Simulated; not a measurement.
# KH: a closer look at a trial structure, part 3 of 4

This session takes a relaxed cell of KH and sets out to see whether it has a gap, which orbitals make up the states near it and how charge is shared, tighten the relaxation, test it by its phonons, locate the band edges and the effective masses and repeat the electronic structure at other levels of theory.

DFT PBE, scalar-relativistic, plane waves, PAW. Earlier steps stand in the parts before.

## (7) Force constants and dispersion

Input file input.yaml:

```yaml
crystal:
  lattice:
    - [4.4619075929, 0.0, 0.0]
    - [-2.2309537965, 3.8641253248, 0.0]
    - [0.0, 0.0, 23.8]
  atoms:
    - { symbol: K, position: [0.6666666667, 0.3333333333, 0.2941176471] }
    - { symbol: H, position: [0.0, 0.0, 0.2941176471] }
  periodic: [true, true, false]
basis:
  ecutwfc: 420
kpoints:
  mp_grid: { grid: [6, 6, 1] }
hamiltonian:
  xc: pbe
scf:
  occupations: { method: fixed }
output:
  eigenvalues: true
phonons:
  method: dfpt
  eigenvectors: true
  qmesh: [3, 3, 1]
  temperatures: { t_max: 1000, t_step: 100 }
  qpath:
    path:
      - [[0.0, 0.0, 0.0], [0.5, 0.0, 0.0], [0.33333333, 0.33333333, 0.0], [0.0, 0.0, 0.0], [0.0, 0.0, 0.5], [0.5, 0.0, 0.5], [0.33333333, 0.33333333, 0.5], [0.0, 0.0, 0.5]]
      - [[0.5, 0.0, 0.5], [0.5, 0.0, 0.0]]
      - [[0.33333333, 0.33333333, 0.5], [0.33333333, 0.33333333, 0.0]]
    npoints: 8
```

The run is started by

```sh
$ dft run input.yaml --threads 1 --pin off --max-ram 2048MiB --backend cpu --events-out ev --progress --plain --runs-dir out
```

The log of the run:

```text
Warning: crystal.symmetry: narrowed to the stabiliser of the run's FFT grids — unitary ops 12 → 6. A phonons.method: dfpt run fills in the rows of the dynamical matrix that it does not solve by its symmetry operations, which is exact only for operations that map its FFT grids onto themselves: filled in by any other, the frequencies could depend on the order in which like atoms are typed, or, by more than the grids' own error, on where the crystal sits among the grids' points. Excluded: 6 operations. The run can therefore solve more perturbations, solve them on more k-points, or both, and cost more. What has been solved is averaged at the end over the group as it would stand without this narrowing, so modes that an excluded operation of that group ties stay degenerate at the zone centre, at a listed wavevector and on phonons.qmesh. The frequencies solved at two wavevectors that only an excluded operation relates can part slightly; on phonons.qmesh the dispersion is of the mean of their matrices. The dense grid has 30×30×160 points. For the translation: 6 operations, by (0, 0, 0.58823529) in fractions of the vectors along which the grid is laid, which is no whole number of grid spacings to 0.0001 of a spacing. Where that is a fraction whose denominator has no prime factor over 5 and divides a length that a grid can have (4096 at the most), another basis.ecutrho_ratio of 4 or more, another basis.ecutwfc, or accuracy: high, or medium where the input is at high, can give a grid that fits it (a half needs an even number of points, a quarter a multiple of four); the run can then solve fewer perturbations, or solve them on fewer k-points, but it stands on another grid, and a grid that fits is not thereby better converged. Where it is not, no grid fits. A small offset from such a fraction is changed by typing the atoms to more digits, or about another origin; another origin leaves a centring's translation as it is, and the part of a screw's or a glide's along its axis or plane. phonons.method: fd is no sure way round: it reduces its displacements by the same operations, its group is not narrowed and it draws no notice of that. dft run --dry-run shows the grid and draws this notice; the count of symmetry operations that it prints for the crystal is that of the run's own SCF. More: phonons.method in the input reference, under Limitations
Warning: RAYON_NUM_THREADS=1 ignored (pool sized by the plan → 1); use --threads N
Engine: dft, aarch64-unknown-linux-gnu
Pseudopotentials: kind: paw
Pseudopotential: K, paw, valence charge 9, recommended cutoff 420 eV (normal), K.paw
Pseudopotential: H, paw, valence charge 1, recommended cutoff 420 eV (normal), H.paw
Functional definition: PBE
  parameter kappa = 0.804
  parameter beta = 0.06672455060314922
  exchange = pbe_x(kappa = kappa, mu = beta*pi^2/3)
  correlation = pbe_c(beta = beta)
Crystal: 2 atoms, lattice volume = 410.345 Å³
Basis set: ecut = 420 eV, 8089 PW (Γ), exchange–correlation on 60×60×320 points (8 copies of the dense FFT grid, shifted against one another)
Bands: 9, of which v1, the nominal top of the filled ones, is band 5 counted from 1 (4 counted from 0)
Symmetry: 12 space group operations
k-points: 7 of 36 (irreducible under 6 space group operations, time reversal used)
Non-local potential: K, projectors of the file, l = 0: 3, l = 1: 2, l = 2: 2
Non-local potential: H, projectors of the file, l = 0: 2, l = 1: 1
PAW form: soft (Blöchl's): semilocal exchange-correlation on the pseudo side does not see the compensation charge
PAW one-centre angular grid: K, 110 points (default); XC on 64 Gauss nodes
PAW one-centre angular grid: H, 110 points (default); XC on 64 Gauss nodes
Initial density: superposition of atomic densities (neutral atoms: chi_scale 0, normalization atom), corrected by the library's trained network
Initial wavefunctions: pseudopotential atomic-orbital guess
Functional: x = pbe(κ = 0.804, μ = 0.2195149727645171), c = pbe(β = 0.06672455060314922)
SCF iter   1: F=—  HF=-1553.736929 eV  |F-HF|=—  |Δ(HF+E_count)|=         —  Δρ=4.74e-4  dr2=1.29e-3  ethr=1.77e-3  ⟨swp⟩=5.7  Hψ=400  notcnv=0  defer=9
preconditioner: auto → none  [insulator: Δε(μ)=3.077 eV  Ē_g=4.976 eV  n_scr=10 (ndim 8)  ℏωp=2.6 eV  f_vac=0.800  ε∞_Penn≈1.3]
SCF iter   2: F=—  HF=-1553.738851 eV  |F-HF|=—  |Δ(HF+E_count)|=   1.92e-3  Δρ=2.21e-4  dr2=1.39e-4  ethr=1.29e-5  ⟨swp⟩=3.7  Hψ=194  notcnv=0  defer=14
SCF iter   3: F=—  HF=-1553.739723 eV  |F-HF|=—  |Δ(HF+E_count)|=   8.72e-4  Δρ=7.46e-5  dr2=1.59e-5  ethr=1.39e-6  ⟨swp⟩=3.0  Hψ=96  notcnv=0  defer=14
SCF iter   4: F=—  HF=-1553.739946 eV  |F-HF|=—  |Δ(HF+E_count)|=   2.24e-4  Δρ=6.44e-6  dr2=1.91e-7  ethr=1.59e-7  ⟨swp⟩=4.1  Hψ=119  notcnv=0  defer=14
SCF iter   5: F=—  HF=-1553.739983 eV  |F-HF|=—  |Δ(HF+E_count)|=   3.69e-5  Δρ=1.00e-6  dr2=4.45e-9  ethr=1.91e-9  ⟨swp⟩=2.3  Hψ=81  notcnv=0  defer=14
SCF iter   6: F=—  HF=-1553.739983 eV  |F-HF|=—  |Δ(HF+E_count)|=   1.45e-8  Δρ=1.85e-7  dr2=2.26e-10  ethr=4.45e-11  ⟨swp⟩=2.7  Hψ=104  notcnv=0  defer=14
SCF iter   7: F=-1553.739983 eV  HF=-1553.739983 eV  |F-HF|=1.91e-10  |Δ(HF+E_count)|=  2.33e-10  Δρ=3.91e-8  dr2=7.84e-12  ethr=1.00e-12  ⟨swp⟩=13.4  Hψ=508  notcnv=0
SCF 1 converged in 7 iterations: F = -1553.739983 eV  dr2 = 7.84e-12
NSCF: frozen V_eff on 7 k-points
NSCF: frozen V_eff on 13 k-points
DFPT response loops at q = (0, 0, 0) (fractional): preconditioner auto → none (the input reference at scf.mixing.eps_inf says where Resta's filter doesn't serve); β = 0.50; Broyden in place of MSR1
NSCF: frozen V_eff on 42 k-points
DFPT response loops at q = (0, 0.3333333333333333, 0) (fractional): mixed as the last ones told, above
NSCF: frozen V_eff on 42 k-points
DFPT response loops at q = (0.3333333333333333, 0.3333333333333333, 0) (fractional): mixed as the last ones told, above
SCF converged after 7 iterations
Free energy (F): -1553.739983 eV
Harris-Foulkes:  -1553.739983 eV  (|F-HF|=1.91e-10)
Internal energy: -1553.739983 eV  (E = F + TS)
E sigma→0 (E₀):  -1553.739983 eV
Fermi energy:    -3.837861 eV
--- Per-component energies (eV) ---
  E_band       = -175.588625
  E_kinetic    = 266.618177
  E_local      = -3483.546540  (includes V_loc(G=0)·N_el)
  E_nonlocal   = 14.053375
  E_hartree    = 1616.320706
  E_xc         = -143.767649
  E_vxc        = -175.939744  (∫ρ·V_xc dr)
  E_paw        = -782.274213  (= ΣΔE_a)
  E_vpaw       = -29.414299  (= ΣTr[D̂ρ^β])
  E_aug_tail   = -0.001115  (compensation charges beyond the density's cutoff)
  E_ewald      = 958.857277
  E_smearing   = -0.000000  (= −TS)
  E_closure    = 0.000000  (closes the sum)
  Σ components = -1553.739983   (vs F -1553.739983, Δ=0.00e0)
--- Band table (eV; the first three rows and the last of 7) ---
  k-point 0: bands = ["-33.2786", "-16.9066", "-16.6733", "-16.6733", "-4.8427", "-0.8448 (-0.8454°)", "-0.5203 (-0.5227°)", "0.4685", "0.5178"]
  k-point 1: bands = ["-33.2771", "-16.9035", "-16.7006", "-16.6788", "-4.6340", "-0.6051 (-0.6057°)", "-0.3377 (-0.3391°)", "0.7292", "0.7313"]
  k-point 2: bands = ["-33.2742", "-16.8974", "-16.7543", "-16.6899", "-4.1827", "-0.0178 (-0.0179°)", "0.0880 (0.0878°)", "1.2010", "1.4994"]
  k-point 6: bands = ["-33.2720", "-16.8929", "-16.7573", "-16.7354", "-3.8379", "0.7568", "1.2871", "1.4732", "1.8222"]
  ° read free of the cell's end (the report's vacuum.weakly_bound_levels)
--- Phonons (Γ-DFPT): 4 representative perturbations + reference (Σ response iterations 19) ---
  ASR residual: 1.280e-4 → 0.000e0 eV/Å²; symmetrization residual: 1.713e-7 eV/Å²
  The last average, over the group as it would stand without the narrowing to the FFT grids, took up to 4.441e-16 eV/Å² of the zone centre's force constants
  ASR residual per site (eV/Å²): 1.28e-4 3.30e-5
  Γ frequencies (cm⁻¹): 0.00 0.00 0.00 480.73 657.48 657.48
--- Phonons (arbitrary-q DFPT): 3 irreducible q on the 3×3×1 mesh ---
  q = [0.0000, 0.0000, 0.0000] (star 1, of the zone-centre solve; hermiticity 2.19e-7, symmetrization 3.17e-11, taken by the last average 2.84e-16): -0.00 -0.00 0.00 480.73 657.48 657.48
  q = [0.0000, 0.3333, 0.0000] (star 6, 6 solved perturbations on 21 of 36 k-point pairs; hermiticity 1.18e-7, symmetrization 1.78e-9, taken by the last average 5.37e-8): 20.19 49.21 119.63 295.51 653.94 795.95
  q = [0.3333, 0.3333, 0.0000] (star 2, 4 solved perturbations in 62 linear systems a pass and spin channel, the states on 21 of 36 k-point pairs; hermiticity 1.05e-7, symmetrization 2.16e-8, taken by the last average 3.41e-8): 31.25 115.96 123.04 223.29 706.64 761.04
  sum rule: each row above includes the acoustic sum rule's correction from the zone centre's row sums; it moved no ω² by more than (2.98 cm⁻¹)²
  mesh force constants: q→R imaginary residual 0.00e0; ASR residual 1.280e-4 → 0.000e0 eV/Å²; symmetrization residual 2.220e-15 eV/Å²
  interpolated dispersion: 75 rows × 6 modes
  density of states and harmonic sums: on the 18×18×1 q-mesh, interpolated from the force constants of a 3×3×1 supercell (no non-analytic term)
  largest difference from the sums on the solved wave vectors: F 1.09e-1 eV, S 1.37e-4 and C_V 2.86e-5 eV/K
  zero-point energy: 0.119723 eV/cell   skipped modes (ω ≤ 0): 3   left out of the sums: 1.54e-3 of the cell's modes: C_V's classical limit lies that fraction below 3 k_B per atom; for a crystal, a wire or a layer, F and S can be off by more, and a phonons.interpolated_qmesh denser along its periods is the remedy for the sampling
```

Wall time 94 s (1 thread of Arm Neoverse V2, shared host); peak memory 0.78 GiB.

From phbands.tsv, interpolated from the 3×3×1 mesh, the frequencies at the labelled points (cm⁻¹; i: imaginary):

```
point             frequencies
    M   29 57 144 222 644 829
    K  31 116 123 223 707 761
    A    ≈0 ≈0 ≈0 481 658 658
    L   29 57 144 222 644 829
    H  31 116 123 223 707 761
```

Phonon density of states in bins of 40 cm⁻¹:

bin centre (cm⁻¹), share of modes (%) and a bar:
```
       20       20.2 ##############################
       60       12.2 ##################
      100        8.6 #############
      140        9.0 #############
      180        0.0 
      220        5.2 ########
      260        3.7 #####
      300        2.3 ###
      340        1.7 ###
      380        1.4 ##
      420        1.3 ##
      460        1.1 ##
      500        0.0 
      540        0.0 
      580        0.0 
      620        0.0 
      660       15.3 #######################
      700        3.4 #####
      740        2.2 ###
      780        8.0 ############
      820        4.4 #######
```

Harmonic thermodynamics from phthermo.tsv, per atom:

```
T (K)  F_vib (meV)  S (k_B)  C_V (k_B)
    0         59.9     0.00       0.00
  100         49.5     2.18       1.51
  200         25.2     3.38       1.96
  300         -7.7     4.24       2.30
  400        -47.4     4.94       2.53
  500        -92.5     5.52       2.67
  600       -142.2     6.01       2.75
  700       -195.9     6.44       2.81
  800       -253.0     6.82       2.85
  900       -313.3     7.16       2.88
 1000       -376.3     7.46       2.90
```

## (8) Band edges anywhere in the zone

Input file input.yaml:

```yaml
crystal:
  lattice:
    - [4.4619075929, 0.0, 0.0]
    - [-2.2309537965, 3.8641253248, 0.0]
    - [0.0, 0.0, 23.8]
  atoms:
    - { symbol: K, position: [0.6666666667, 0.3333333333, 0.2941176471] }
    - { symbol: H, position: [0.0, 0.0, 0.2941176471] }
basis:
  ecutwfc: 420
kpoints:
  mp_grid: { grid: [6, 6, 1] }
  band_path: { path: [VBM, CBM], npoints: 2 }
hamiltonian:
  xc: pbe
scf:
  occupations: { method: gaussian, width: 0.02 }
output:
  forces: false
  stress: false
  eigenvalues: true
checkpoint:
  read: start.run
  write: ck
  compress: false
  write_wavefunctions: false
  write_every: 100000
```

The run is started by

```sh
$ dft run input.yaml --threads 1 --pin off --max-ram 2048MiB --backend cpu --events-out ev --progress --plain --runs-dir out
```

The log of the run:

```text
Error: checkpoint.read: <dir> was produced by a different calculation or on another build or machine — 1 mismatch(es) this run refuses; fix the input where a key sets what differs; a run that converges its own density can drop the seed; a resumed run is run again into a new directory:
  1. which lattice vectors repeat differs (saved: a slab whose third vector does not repeat, current: a crystal): the saved density was converged under other Coulomb terms
```

Run time: 0.08 s. Hardware: 1 thread of Arm Neoverse V2, shared host; peak memory 0.1 GiB.

start.run is the saved state of the run that this one goes on from.

The input was turned down before any cycle.

[end of part 3 of 4]
